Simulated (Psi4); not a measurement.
**SnH3OF (SMILES [OH][SnH2][F]) at wB97M-V/def2-TZVPD (density fitting, core potential, sweep point 5)**

Aim: the vertical electron affinity of SnH3OF at wB97M-V/def2-TZVPD (density fitting, core potential, sweep point 5), from 2 runs. The job is set up through a Python script.

Program for the calculation: Psi4 1.11.

4 further runs of the same task are left out: 4 set aside as unsound or not needed.

## 1. Starting point

SnH3OF has 6 atoms, charge 0, and is taken as a singlet. As SMILES, `[OH][SnH2][F]`. The coordinates come from a PBE0-D4/def2-TZVP relaxation. This is one conformer, not always the lowest.

Bond lengths: O1–Sn2 1.948 Å, Sn2–F3 1.922 Å, O1–H4 0.960 Å, Sn2–H5 1.701 Å, Sn2–H6 1.692 Å. Angles: O1–Sn2–F3 105.3°, O1–Sn2–H5 111.8°, O1–Sn2–H6 106.0°, F3–Sn2–H5 104.3°, F3–Sn2–H6 107.5°, Sn2–O1–H4 114.0°, H5–Sn2–H6 120.8°.

## 2. The energy at wB97M-V/def2-TZVPD (density fitting, core potential, sweep point 5)

The input, job.py:

```python
import psi4

psi4.set_memory(1600000000)
psi4.set_num_threads(1)
psi4.core.set_output_file('output.dat', False)

mol = psi4.geometry("""
O     -2.67282863    -0.62927880    -0.80313360
Sn     0.57126421     0.48358092     0.53611530
F      2.66281308    -2.48517883     0.57088626
H     -2.58627917    -1.29578520    -2.48820239
H      2.07132881     2.48895828    -1.47795480
H      0.03307021     1.31657219     3.57517286
units au
symmetry c1
""")

psi4.set_options({
    'puream': True,
    'scf_type': 'df',
    'dft_radial_points': 75,
    'dft_spherical_points': 302,
})

E, wfn = psi4.energy("wb97m-v/def2-TZVPD", molecule=mol, return_wfn=True)
print('E =', round(E, 9))
for k, v in sorted(psi4.core.scalar_variables().items()):
    print(f'{k:45s} {v:18.10f}')
```

Started as:

```console
$ python job.py
```

output.dat:

```text
[...]
    !!!  WARNING: ECP capability is in beta. Please check occupations closely.  !!!
[...]
  Running in c1 symmetry.
[...]
  Nuclear repulsion =  145.590402903638193
[...]
  Multiplicity = 1
[...]
  Nalpha       = 21
  Nbeta        = 21
[...]
    Number of basis functions: 163
[...]
   @DF-RKS iter   1:  -390.90015151990320   -1.70502e+00   5.52722e-03 ADIIS/DIIS
[...]
   @DF-RKS iter   9:  -391.18662794861166   -5.91610e-08   3.31221e-07 DIIS
[...]
    Orbital Energies [Eh]
    ---------------------
    Doubly Occupied:
       1A    -24.853201     2A    -19.335625     3A     -5.287386
       4A     -3.619640     5A     -3.617854     6A     -3.616542
       7A     -1.275612     8A     -1.196431     9A     -1.178531
      10A     -1.175727    11A     -1.174743    12A     -1.161629
      13A     -1.089622    14A     -0.662124    15A     -0.573435
      16A     -0.511392    17A     -0.509005    18A     -0.493997
      19A     -0.453815    20A     -0.440629    21A     -0.420131
[...]
  @DF-RKS Final Energy:  -391.18662794861166
   => Energetics <=
    Nuclear Repulsion Energy =            145.5904029036381928
    One-Electron Energy =                -911.6948370438442453
    Two-Electron Energy =                 401.9532582452080760
    DFT Exchange-Correlation Energy =     -27.2010607207879254
    Empirical Dispersion Energy =           0.0000000000000000
    VV10 Nonlocal Energy =                  0.1656086671742781
    Total Energy =                       -391.1866279486116582
[...]
 Multipole Moments:
 ------------------------------------------------------------------------------------
     Multipole            Electronic (a.u.)      Nuclear  (a.u.)        Total (a.u.)
 ------------------------------------------------------------------------------------
 L = 1.  Multiply by 2.5417464519 to convert [e a0] to [Debye]
 Dipole X            :          5.5065802           -5.5037723            0.0028079
 Dipole Y            :         16.0415673          -15.1119238            0.9296434
 Dipole Z            :          6.1125626           -6.3430160           -0.2304534
 Magnitude           :                                                    0.9577858
[...]
```

Standard output:

```text
E = -391.186627949
CURRENT ENERGY                                   -391.1866279486
CURRENT REFERENCE ENERGY                         -391.1866279486
DD SOLVATION ENERGY                                 0.0000000000
DFT FUNCTIONAL TOTAL ENERGY                      -391.1866279486
DFT TOTAL ENERGY                                 -391.1866279486
DFT VV10 ENERGY                                     0.1656086672
DFT XC ENERGY                                     -27.2010607208
GRID ELECTRONS ALPHA                               21.0000077620
GRID ELECTRONS BETA                                21.0000077620
GRID ELECTRONS TOTAL                               42.0000155240
NUCLEAR REPULSION ENERGY                          145.5904029036
ONE-ELECTRON ENERGY                              -911.6948370438
PCM POLARIZATION ENERGY                             0.0000000000
PE ENERGY                                           0.0000000000
SCF ITERATION ENERGY                             -391.1866279486
SCF ITERATIONS                                      9.0000000000
SCF TOTAL ENERGY                                 -391.1866279486
TWO-ELECTRON ENERGY                               401.9532582452
XC GRID RADIAL POINTS                              75.0000000000
XC GRID SPHERICAL POINTS                          302.0000000000
XC GRID TOTAL POINTS                           131839.0000000000
```

Run time: 62 s. Hardware: 1 thread of Intel Xeon Platinum 8488C (Sapphire Rapids), shared host; peak memory 1.1 GiB.

## 3. The doublet anion, same level

The input, run.py:

```python
import psi4

psi4.set_memory('1600 MB')
psi4.set_num_threads(1)
psi4.set_output_file('fh3osn.out', False)

m = psi4.geometry("""
-1 2
O     -2.67282863    -0.62927880    -0.80313360
Sn     0.57126421     0.48358092     0.53611530
F      2.66281308    -2.48517883     0.57088626
H     -2.58627917    -1.29578520    -2.48820239
H      2.07132881     2.48895828    -1.47795480
H      0.03307021     1.31657219     3.57517286
units bohr
symmetry c1
""")

options = {'basis': 'def2-TZVPD', 'reference': 'uks', 'puream': True, 'scf_type': 'df', 'dft_radial_points': 75, 'dft_spherical_points': 302, 'maxiter': 150}
psi4.set_options(options)

e, wfn = psi4.energy("WB97M-V", return_wfn=True)
print('E =', round(e, 9))
```

Started as:

```console
$ python run.py
```

fh3osn.out:

```text
[...]
    !!!  WARNING: ECP capability is in beta. Please check occupations closely.  !!!
[...]
  Running in c1 symmetry.
[...]
  Nuclear repulsion =  145.590402903638193
[...]
  Multiplicity = 2
[...]
  Nalpha       = 22
  Nbeta        = 21
[...]
    Number of basis functions: 163
[...]
   @DF-UKS iter   1:  -390.66350884196419   -1.46838e+00   6.60898e-03 ADIIS/DIIS
[...]
   @DF-UKS iter  20:  -391.15480247963615   -8.11815e-07   9.51235e-07 DIIS
[...]
   @S^2 Observed:                7.508232415E-01
[...]
    Orbital Energies [Eh]
    ---------------------
    Alpha Occupied:
       1A    -24.689028     2A    -19.139573     3A     -5.104862
       4A     -3.437705     5A     -3.434485     6A     -3.434190
       7A     -1.110374     8A     -1.011568     9A     -0.996605
      10A     -0.993006    11A     -0.992529    12A     -0.983109
      13A     -0.898408    14A     -0.485709    15A     -0.390403
      16A     -0.347658    17A     -0.346496    18A     -0.327868
      19A     -0.283030    20A     -0.259762    21A     -0.234384
      22A      0.031753
    Alpha Virtual:
      23A      0.158057    24A      0.168564    25A      0.189951
[...]
  @DF-UKS Final Energy:  -391.15480247963615
   => Energetics <=
    Nuclear Repulsion Energy =            145.5904029036381928
    One-Electron Energy =                -919.1804448113015269
    Two-Electron Energy =                 409.5155653924212515
    DFT Exchange-Correlation Energy =     -27.2474200096224060
    Empirical Dispersion Energy =           0.0000000000000000
    VV10 Nonlocal Energy =                  0.1670940452283861
    Total Energy =                       -391.1548024796361460
[...]
 Multipole Moments:
 ------------------------------------------------------------------------------------
     Multipole            Electronic (a.u.)      Nuclear  (a.u.)        Total (a.u.)
 ------------------------------------------------------------------------------------
 L = 1.  Multiply by 2.5417464519 to convert [e a0] to [Debye]
 Dipole X            :          7.2676984           -5.5037723            1.7639261
 Dipole Y            :         16.4037297          -15.1119238            1.2918058
 Dipole Z            :          7.8174435           -6.3430160            1.4744275
 Magnitude           :                                                    2.6370693
[...]
```

The script printed:

```text
E = -391.15480248
```

Run time: 2.5 min. Hardware: 1 thread of Intel Xeon Platinum 8488C (Sapphire Rapids), shared host; peak memory 1.1 GiB.

## 4. Results

At wB97M-V/def2-TZVPD (density fitting, core potential, sweep point 5):

```
                                         quantity          value
                     singlet SnH3OF: total energy  -391.18663 Eh
                    singlet SnH3OF: dipole moment         2.43 D
                      singlet SnH3OF: HOMO energy      -11.43 eV
                      singlet SnH3OF: LUMO energy        0.54 eV
                    singlet SnH3OF: HOMO–LUMO gap       11.97 eV
                      doublet anion: total energy  -391.15480 Eh
doublet anion: HOMO energy (highest over α and β)        0.86 eV
 doublet anion: LUMO energy (lowest over α and β)        4.25 eV
                              doublet anion: ⟨S²⟩          0.751
vertical electron affinity (to the doublet anion)      -0.866 eV
```

In words: The anion lies 0.87 eV (83.6 kJ/mol) above the neutral: the electron isn't bound at this level, and such a value depends on the basis. The HOMO (doublet anion) lies at positive energy, 0.86 eV; only total energies tell whether the electron is bound.
